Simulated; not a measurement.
# SiGeC2: one candidate of a structure search, part 2 of 2

Aim: relax a trial structure of SiGeC2 and see where it ends.

DFT PBE, scalar-relativistic, plane waves, PAW. The steps go on from the part before.

### 4 Final relaxation

The end of the coarse run is made exact in the group found at a tolerance of 0.06 Å and reduced to its primitive cell.

The input, input.yaml:

```yaml
crystal:
  lattice:
    - [3.1695701374, 0.0, 0.0]
    - [-1.5847850687, 2.7449282581, 0.0]
    - [0.0, 0.0, 5.214419624]
  atoms:
    - { symbol: Si, position: [0.6666666667, 0.3333333333, 0.5057545892] }
    - { symbol: Ge, position: [0.3333333333, 0.6666666667, 0.0043376486] }
    - { symbol: C, position: [0.3333333333, 0.6666666667, 0.3902228345] }
    - { symbol: C, position: [0.6666666667, 0.3333333333, 0.8696849076] }
basis:
  ecutwfc: 420
kpoints:
  mp_grid: { grid: [12, 12, 6] }
hamiltonian:
  xc: pbe
scf:
  occupations: { method: gaussian, width: 0.02 }
output:
  forces: true
  stress: true
  eigenvalues: true
  write_density: true
  write_potential: true
  elf: true
  volumetric_format: npy
relax:
  adjacent_minimum: "off"
  f_tol: 0.01
  max_steps: 80
  cell: { stress_tol: 0.05 }
```

Started as:

```sh
dft run input.yaml --threads 1 --pin off --max-ram 2560MiB --backend cpu --events-out ev --progress --plain --runs-dir out
```

What it wrote (excerpt; [...] marks lines left out):

```text
Warning: RAYON_NUM_THREADS=1 ignored (pool sized by the plan → 1); use --threads N
[...]
Pseudopotentials: kind: paw
Pseudopotential: Si, paw, valence charge 4, recommended cutoff 420 eV (normal), Si.paw
Pseudopotential: Ge, paw, valence charge 14, recommended cutoff 420 eV (normal), Ge.paw
Pseudopotential: C, paw, valence charge 4, recommended cutoff 420 eV (normal), C.paw
Functional definition: PBE
[...]
Crystal: 4 atoms, lattice volume = 45.367 Å³
Basis set: ecut = 420 eV, 893 PW (Γ), exchange–correlation on 48×48×72 points (8 copies of the dense FFT grid, shifted against one another)
Bands: 17, of which v1, the nominal top of the filled ones, is band 13 counted from 1 (12 counted from 0)
Symmetry: 6 space group operations
Space group: P3m1 (ITA 156), of the structure as read, at distance tolerance 3.6e-5 Å
k-points: 100 of 864 (time reversal used)
[...]
--- Band table (eV; the first three rows and the last of 100) ---
  k-point 0: bands = ["-13.7391", "-13.7196", "-13.7196", "-13.6408", "-13.6408", "-5.2143", "-1.7664", "1.5428", "8.8274", "8.8274", "10.0954", "10.3889", "10.3889", "13.9646", "14.9693", "16.4066", "16.4066"]
[...]
--- Relaxed structure (3 steps of the walk, 3 accepted, 1 SCFs on fresh bases) ---
  F+E_penalty+E_count = -5432.11940709 eV   max|allowed force component| = 1.502e-3 eV/Å   (the final SCF, on the basis selected at the relaxed cell)
  cell:  # Å, volume = 45.3686 Å³
    - [3.169187393322332, 0.0, 3.798260004396136e-20]
    - [-1.584593696661166, 2.7445967919705248, -1.899130002198068e-20]
    - [6.248709018976854e-20, 1.877195149735334e-34, 5.215893546119447]
  atoms:
    - { symbol: Si, position: [0.6666666666666667, 0.33333333333333326, 0.5057857311193101] }
    - { symbol: Ge, position: [0.3333333333333333, 0.6666666666666666, 0.004398295734521186] }
    - { symbol: C, position: [0.3333333333333333, 0.6666666666666666, 0.3901709021952977] }
    - { symbol: C, position: [0.6666666666666667, 0.33333333333333326, 0.8696450508508711] }
```

Run time: 35 s. Hardware: 1 thread of Arm Neoverse V1, shared host; peak memory 0.4 GiB.

Relaxation path:

| step | energy from step 1 (eV/cell) | largest force component (eV/Å) | pressure (GPa) | volume (Å³) |
| --- | --- | --- | --- | --- |
| 1 | 0.0000 | 0.0081 | 0.02 | 45.37 |
| 2 | 0.0000 | 0.0044 | 0.01 | 45.37 |
| 3 | 0.0000 | 0.0015 | 0.01 | 45.37 |
| 4 | 0.0000 | 0.0015 | 0.01 | 45.37 |

Step 1 is the start. Step 4 repeats the geometry before it on a plane-wave basis chosen anew for that cell, so its energy need not be comparable with the rows above.

|  | before | after | change |
| --- | --- | --- | --- |
| a (Å) | 3.170 | 3.169 | 0.0 % |
| b (Å) | 3.170 | 3.169 | 0.0 % |
| c (Å) | 5.214 | 5.216 | 0.0 % |
| volume (Å³/atom) | 11.34 | 11.34 | 0.0 % |
| shortest distance (Å) | 1.898 | 1.898 | 0.0 % |
| space group (0.01 Å) | P3m1 | P3m1 | same |

Forces and stress were held to the start's 6 operations: a distortion of lower symmetry was not tested.

Density in a lattice plane of the grid's cell (edges 3.17 and 5.22 Å, at 0.333 of the third edge), which holds Si and C.

Ten even steps from '0' (0.08 e/Å³) to '9' (1.78 e/Å³):
```
22112235787643
21111247999863
11001247999853
10000135899742
00000023576531
00000012444321
00000012233211
00000011111111
11001111000011
11111221000012
22222221000122
22222221101122
11111111111111
11111100000000
00000000000000
00000000000000
00000000000000
01110000000000
11111111111111
22222223444332
```
Columns run along the first of these edges and rows up along the second, over one cell in 14 and 20 even steps from the bottom left corner. Atoms in the plane (fractional): Si at (0.67, 0.51), C at (0.67, 0.87).

ELF in the same plane.

Values, 12 rows by 8 columns:
```
0.62 0.31 0.38 0.73 0.77 0.26 0.44 0.81
0.57 0.24 0.31 0.68 0.69 0.23 0.38 0.74
0.36 0.09 0.13 0.51 0.80 0.86 0.86 0.74
0.21 0.06 0.09 0.34 0.77 0.92 0.90 0.65
0.39 0.31 0.33 0.41 0.31 0.36 0.32 0.35
0.74 0.64 0.67 0.73 0.37 0.33 0.20 0.54
0.78 0.69 0.72 0.79 0.57 0.18 0.23 0.72
0.61 0.58 0.59 0.60 0.50 0.30 0.34 0.55
0.33 0.44 0.41 0.29 0.17 0.11 0.12 0.19
0.21 0.31 0.29 0.18 0.09 0.06 0.07 0.11
0.30 0.27 0.28 0.32 0.38 0.38 0.38 0.37
0.46 0.30 0.33 0.58 0.75 0.68 0.71 0.74
```
Columns run along the first of these edges and rows up along the second, over one cell in 8 and 12 even steps from the bottom left corner. Atoms in the plane (fractional): Si at (0.67, 0.51), C at (0.67, 0.87).

Both are smooth fields of the valence electrons: close to the nuclei they are not physical.

Outside the cores ELF peaks at 0.94 on the C–Si line, 0.9 Å from C; 0.86 on the C–Ge line, 0.8 Å from C.

### 5 Summary of results

What follows sums up all 2 parts. Changes of volume or cell count from the first structure of part 1.

| quantity | value |
| --- | --- |
| symmetry at the end (tolerance 0.02 Å) | space group P3m1 (No. 156) |
| conventional cell | a = 3.169 Å, b = 3.169 Å, c = 5.216 Å, α = 90.00°, β = 90.00°, γ = 120.00° |
| volume | 11.34 Å³/atom |
| energy over the elements | +0.14 eV/atom |
| gap on the mesh | 2.31 eV |

In words: The space group P3m1 (No. 156) is kept, and the volume per atom shrinks by 24.5 % from the first guess. With a positive formation energy it can't be a ground state. No finished test with a distortion of lower symmetry is shown, so the end may be a saddle point.
